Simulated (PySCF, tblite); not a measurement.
**C₆H₇BrOSSi: geometry, infrared bands and NMR shifts**

Aim: predict the infrared bands and NMR shifts of C₆H₇BrOSSi (`Cc1csc(C(=O)Br)c1[SiH3]`).

The runs use tblite 0.8.0 and PySCF 2.14.0, with density-fitted response routines of our own; the level of theory stands in each step. All values are computed, except where a source is named. Atoms count from 0, in the outputs and in this text.

## (1) The starting structure

17 atoms, charge 0, multiplicity 1; geometry from: force field or distance geometry start.

Bonds of the start (Å): C0–C1 1.48, C1–C2 1.39, C2–S3 1.69, S3–C4 1.71, C4–C5 1.46, C5–O6 1.23, C5–Br7 1.93, C4–C8 1.39, C8–Si9 1.91, C8–C1 1.45, C0–H10 1.10, C0–H11 1.10, C0–H12 1.10, C2–H13 1.08, Si9–H14 1.48, Si9–H15 1.49, Si9–H16 1.49.

## (2) Relaxing the molecule with GFN2-xTB

What the job is given:

```
{"job": {"kind": "relax", "xc": "GFN2-xTB", "basis": "xTB"}, "charge": 0, "multiplicity": 1}
C     -2.376300     0.099400     0.180900
C     -1.060100    -0.554200    -0.028300
C     -0.908900    -1.916900    -0.244400
S      0.697900    -2.393200    -0.448600
C      1.302000    -0.807300    -0.216200
C      2.734000    -0.539200    -0.283400
O      3.262600     0.564100    -0.142900
Br     4.012100    -1.947900    -0.594500
C      0.247200     0.067200    -0.006100
Si     0.468900     1.939700     0.284300
H     -2.561400     0.858500    -0.590300
H     -2.439300     0.572300     1.169200
H     -3.207300    -0.623100     0.131100
H     -1.702400    -2.652500    -0.315000
H      1.270700     2.184200     1.509200
H     -0.852500     2.590300     0.490000
H      1.105800     2.570600    -0.904800
```

On the command line:

```bash
OMP_NUM_THREADS=1 python probes_run.py task.json out
```

One launch serves the whole session: the jobs run in the order shown.

Log:

```text
step      E/eV     max force
  0    -803.39520    2.823
  1    -803.49536    3.033
  2    -803.57292    0.728
  3    -803.61422    0.692
  4    -803.66263    0.636
  5    -803.68729    0.542
  6    -803.71807    0.486
  7    -803.73431    0.394
  8    -803.74301    0.275
  9    -803.74720    0.173
 10    -803.75047    0.216
 11    -803.75279    0.190
 12    -803.75441    0.095
 13    -803.75579    0.117
 14    -803.75741    0.157
 15    -803.75936    0.163
 16    -803.76171    0.141
 17    -803.76430    0.124
 18    -803.76678    0.134
 19    -803.76891    0.122
 20    -803.77063    0.091
 21    -803.77203    0.088
 22    -803.77314    0.088
 23    -803.77383    0.076
 24    -803.77423    0.066
 25    -803.77458    0.057
 26    -803.77499    0.052
 27    -803.77536    0.043
 28    -803.77557    0.031
 29    -803.77566    0.029
 30    -803.77573    0.026
 31    -803.77581    0.022
 32    -803.77587    0.016
 33    -803.77590    0.011
 34    -803.77592    0.010
 35    -803.77592    0.006
```

Hardware: 1 thread of Arm Neoverse V2, shared host.

Along the way: (not every step is listed)

```csv
step,energy from step 0 (eV),largest force (eV/Å)
0,0.0000,2.8233
1,-0.1002,3.0330
2,-0.1777,0.7280
3,-0.2190,0.6919
4,-0.2674,0.6365
5,-0.2921,0.5425
6,-0.3229,0.4859
7,-0.3391,0.3940
8,-0.3478,0.2746
10,-0.3553,0.2161
12,-0.3592,0.0945
14,-0.3622,0.1565
16,-0.3665,0.1406
18,-0.3716,0.1338
20,-0.3754,0.0911
22,-0.3779,0.0882
24,-0.3790,0.0657
26,-0.3798,0.0517
28,-0.3804,0.0308
30,-0.3805,0.0262
31,-0.3806,0.0221
32,-0.3807,0.0156
33,-0.3807,0.0110
34,-0.3807,0.0103
35,-0.3807,0.0065
```

Distances of close pairs at the start and the end, largest changes first:

```csv
bond,before (Å),after (Å),change (Å)
C5–Br7,1.927,1.969,+0.041
C4–C5,1.458,1.418,-0.040
C5–O6,1.231,1.195,-0.036
C1–C8,1.448,1.412,-0.035
Si9–H16,1.489,1.458,-0.031
Si9–H14,1.484,1.458,-0.026
S3–C4,1.713,1.734,+0.021
Si9–H15,1.487,1.468,-0.019
```

The next job starts from the end point, and lists it.

## (3) Vibrational analysis with GFN2-xTB

What the job is given:

```
{"job": {"kind": "ir", "xc": "GFN2-xTB", "basis": "xTB"}, "charge": 0, "multiplicity": 1}
C     -2.356017     0.086161     0.178844
C     -1.037875    -0.581351    -0.023173
C     -0.904859    -1.925791    -0.252207
S      0.710603    -2.440823    -0.449199
C      1.245101    -0.806896    -0.220165
C      2.601523    -0.394577    -0.247928
O      3.016893     0.716098    -0.096472
Br     3.885691    -1.850681    -0.573018
C      0.208150     0.083079    -0.002197
Si     0.572771     1.920110     0.272430
H     -2.511219     0.850117    -0.580344
H     -2.386993     0.570767     1.152655
H     -3.163021    -0.639503     0.119417
H     -1.694932    -2.650125    -0.314939
H      1.357214     2.058289     1.493380
H     -0.733475     2.560797     0.470785
H      1.183448     2.456357    -0.937779
```

Log:

```text
mode    cm-1     km/mol
  1      50.2      0.01
  2      77.8      0.12
  3      89.8      4.66
  4     125.1      0.20
  5     156.2      6.14
  6     180.0      0.00
  7     238.0      0.01
  8     240.4      0.72
  9     258.6      0.29
 10     327.5     13.68
 11     344.9      3.42
 12     416.0     14.10
 13     418.3      0.09
 14     472.9     26.04
 15     520.2     46.18
 16     545.8      0.41
 17     574.8     51.31
 18     596.0     56.39
 19     628.6      9.08
 20     685.0     54.94
 21     730.8    168.47
 22     769.5      3.29
 23     812.2    451.23
 24     825.6    126.49
 25     858.4     87.33
 26     887.6     28.12
 27    1007.6     18.53
 28    1028.9      5.84
 29    1061.1     16.51
 30    1140.3      5.14
 31    1216.3    214.75
 32    1375.6     87.52
 33    1399.9      5.46
 34    1426.7    146.51
 35    1468.6      8.95
 36    1471.3     13.21
 37    1517.2      2.83
 38    1752.8    405.22
 39    2228.3    344.62
 40    2305.1     85.73
 41    2320.1    315.14
 42    3021.3     12.92
 43    3032.0     10.58
 44    3048.9     17.14
 45    3145.6      3.21
```

The strongest bands and the atoms that carry them (share of the mass-weighted mode):

```csv
cm⁻¹,km/mol,atoms
731,168.5,"H16 46 %, H14 46 %"
812,451.2,"H15 40 %, H16 27 %, H14 26 %"
826,126.5,"H15 50 %, H14 24 %, H16 23 %"
1216,214.8,"C4 55 %, C8 18 %, C5 14 %"
1427,146.5,"C4 34 %, C8 29 %, C1 24 %"
1753,405.2,"C5 61 %, O6 37 %"
2228,344.6,H15 96 %
2320,315.1,"H16 48 %, H14 47 %"
```

## (4) Shielding tensors: PBE0/pcSseg-1

The job, as its differences from that of step 3:

```diff
@@ -1,2 +1,2 @@
-{"job": {"kind": "ir", "xc": "GFN2-xTB", "basis": "xTB"}, "charge": 0, "multiplicity": 1}
+{"job": {"kind": "nmr", "xc": "PBE0", "basis": "pcSseg-1"}, "charge": 0, "multiplicity": 1}
 C     -2.356017     0.086161     0.178844
```

Method: GIAO PBE0/pcSseg-1 NMR shielding, non-relativistic, gas phase.

Log:

```text
coarse grid: 73624 points
cycle   1  E = -3568.5165302148  dE =  5.585e-01  |g| = 1.056e+00  |ddm| = 4.493e+00
cycle   2  E = -3567.8427645263  dE =  6.738e-01  |g| = 2.041e+00  |ddm| = 2.620e+00
cycle   3  E = -3568.6297095319  dE = -7.869e-01  |g| = 3.888e-01  |ddm| = 2.344e+00
cycle   4  E = -3568.6560683838  dE = -2.636e-02  |g| = 1.443e-01  |ddm| = 5.445e-01
cycle   5  E = -3568.6601140522  dE = -4.046e-03  |g| = 7.087e-02  |ddm| = 2.333e-01
cycle   6  E = -3568.6613555045  dE = -1.241e-03  |g| = 2.089e-02  |ddm| = 9.922e-02
cycle   7  E = -3568.6614636330  dE = -1.081e-04  |g| = 4.543e-03  |ddm| = 2.248e-02
cycle   8  E = -3568.6614673043  dE = -3.671e-06  |g| = 1.980e-03  |ddm| = 6.112e-03
final grid: 152808 points
cycle   9  E = -3568.6614755412  dE =  3.007e-06  |g| = 3.861e-03  |ddm| = 7.361e-03
cycle  10  E = -3568.6614614820  dE =  1.406e-05  |g| = 8.075e-03  |ddm| = 1.415e-02
cycle  11  E = -3568.6614796619  dE = -1.818e-05  |g| = 4.946e-04  |ddm| = 9.783e-03
cycle  12  E = -3568.6614797129  dE = -5.092e-08  |g| = 1.012e-04  |ddm| = 5.362e-04
cycle  13  E = -3568.6614797152  dE = -2.325e-09  |g| = 1.423e-05  |ddm| = 1.207e-04
cycle  14  E = -3568.6614797152  dE = -3.456e-11  |g| = 1.093e-05  |ddm| = 2.803e-05
converged SCF energy = -3568.6614797152

GIAO shielding tensors (ppm)
atom      isotropic    diamagn.    paramagn.     s11        s22        s33       span
  0 C      166.527     244.494     -77.968    156.844    158.648    184.087     27.243
  1 C       35.773     259.640    -223.867    -35.832     11.189    131.964    167.797
  2 C       40.346     259.407    -219.062    -50.714     43.517    128.233    178.947
  3 S      230.245    1056.014    -825.769    106.387    195.837    388.512    282.125
  4 C       31.600     269.898    -238.298    -33.758     47.704     80.853    114.611
  5 C        8.846     242.413    -233.567    -73.386     41.801     58.124    131.510
  6 O     -230.131     401.842    -631.973   -629.048   -265.432    204.086    833.134
  7 Br    1638.006    3123.370   -1485.364    883.547   1195.277   2835.194   1951.647
  8 C       31.387     256.943    -225.556    -43.757    -22.741    160.659    204.416
  9 Si     433.533     882.043    -448.510    422.479    423.277    454.842     32.363
 10 H       29.049      28.945       0.104     24.129     28.172     34.846     10.717
 11 H       29.046      28.956       0.090     24.111     28.192     34.835     10.724
 12 H       29.316      28.291       1.025     23.820     28.962     35.166     11.346
 13 H       24.262      32.146      -7.884     21.250     24.292     27.244      5.994
 14 H       27.206      29.716      -2.511     23.136     26.446     32.035      8.899
 15 H       27.281      30.449      -3.168     22.282     27.659     31.902      9.620
 16 H       27.206      29.713      -2.507     23.141     26.434     32.045      8.904
```

Wall time 52 s (1 thread of Arm Neoverse V2, shared host); peak memory 1.2 GiB.

The references, computed at this level on geometries of the same kind, shield at (ppm): 1H TMS 31.72, 13C TMS 186.9, 29Si TMS 349.2, 17O H2O 336.1, 33S CS2 504, 79Br HBr 2622. Their shielding less the atom's gives the shift. The references are single molecules in the gas phase, so shifts against H2O, NH3, PH3, H3PO4 or CFCl3 are not on the usual liquid scales and can be off by tens of ppm. Atoms listed in one row are averaged.

```csv
atoms,environment,σ (ppm),δ (ppm),δ scaled to CDCl3
C5,carbonyl carbon,8.8,178.1,157.0
C8,substituted aromatic carbon,31.4,155.5,149.9
C4,substituted aromatic carbon next to the ring sulfur,31.6,155.3,145.3
C1,substituted aromatic carbon,35.8,151.2,145.6
C2,aromatic CH next to the ring sulfur,40.3,146.6,136.7
C0,methyl carbon on an aromatic ring,166.5,20.4,18.0
H13,hydrogen on an aromatic CH next to the ring sulfur,24.26,7.45,7.13
"H14, H15, H16",hydrogen on a silicon bonded to C,27.23,4.49,–
"H10, H11, H12",hydrogen on a methyl carbon on an aromatic ring,29.14,2.58,2.54
S3,aromatic ring sulfur,230,273,–
O6,carbonyl oxygen,-230.1,566.2,–
Br7,bromine bonded to C,1638,984,–
Si9,"silicon bonded to C, 3 H",433.5,-84.4,–
```

The scaled column applies a straight-line fit of computed shieldings to shifts measured in CDCl3, with any fitted terms for Cl, Br or S neighbours (root-mean-square error 0.16 ppm for H, 1.9 ppm for C).

The run also stored atomic charges by several schemes (e):

```csv
atoms,Mulliken,IAO,Hirshfeld,ESP fit
C0,-0.10,-0.43,-0.11,-0.49
C1,-0.27,0.00,0.00,0.00
C2,-0.22,-0.31,-0.07,-0.19
S3,0.42,0.39,0.13,0.05
C4,-0.38,-0.21,-0.06,-0.22
C5,0.37,0.31,0.15,0.36
O6,-0.34,-0.35,-0.17,-0.34
Br7,-0.17,-0.08,-0.07,-0.09
C8,-0.19,-0.25,-0.09,0.11
Si9,0.60,0.61,0.30,0.34
```

Mayer bond orders: C0–C1 1.08, C1–C2 1.52, C2–S3 1.19, S3–C4 1.13, C4–C5 1.01, C5–O6 1.93, C5–Br7 0.98, C4–C8 1.40, C8–Si9 0.86, C8–C1 1.27.

Ring of atoms C1, C2, S3, C4, C8: NICS(0) -10.6, NICS(1) -10.8, NICS(1)zz -23.1 ppm (means of both faces).

## (5) Outcome

| quantity | value |
| --- | --- |
| strongest single infrared mode (GFN2-xTB) | 812 cm⁻¹, 451 km/mol |
| zero-point energy (GFN2-xTB) | 66.9 kcal/mol |
| 13C shifts against TMS (PBE0/pcSseg-1) | 178.1, 155.5, 155.3, 151.2, 146.6, 20.4 ppm |
| 1H shifts against TMS (PBE0/pcSseg-1, means over atoms taken as alike) | 7.45, 4.49, 2.58 ppm |
| 33S shifts against CS2 (PBE0/pcSseg-1) | 273 ppm |
| 17O shifts against H2O (PBE0/pcSseg-1) | 566.2 ppm |
| 79Br shifts against HBr (PBE0/pcSseg-1) | 984 ppm |
| 29Si shifts against TMS (PBE0/pcSseg-1) | -84.4 ppm |

Over 35 steps the energy fell by 0.381 eV; of the close pairs, C5–Br7 changed most, 1.927 to 1.969 Å. All 45 modes are real, so the xTB geometry is a minimum. The strongest single mode, at 812 cm⁻¹, has its largest shares on H15, H16 and H14 (the list is cut at 3 atoms). GFN2-xTB is a fitted tight-binding method: band positions and strengths are rough. Its intensities can rank the bands wrongly. C5 stands next to heavy halogen, whose spin-orbit shielding this run leaves out, so the computed shift lies too far downfield, most of all for carbon beside Br or I. At PBE0/pcSseg-1: The widest tensor belongs to Br7: span 1952 ppm, with a paramagnetic part of -1485 ppm. NICS(1)zz of -23 ppm above the planar ring from C1 marks a diatropic (aromatic) ring current. Spin-orbit coupling is left out, which matters for shieldings and couplings at and beside the heavy atoms.
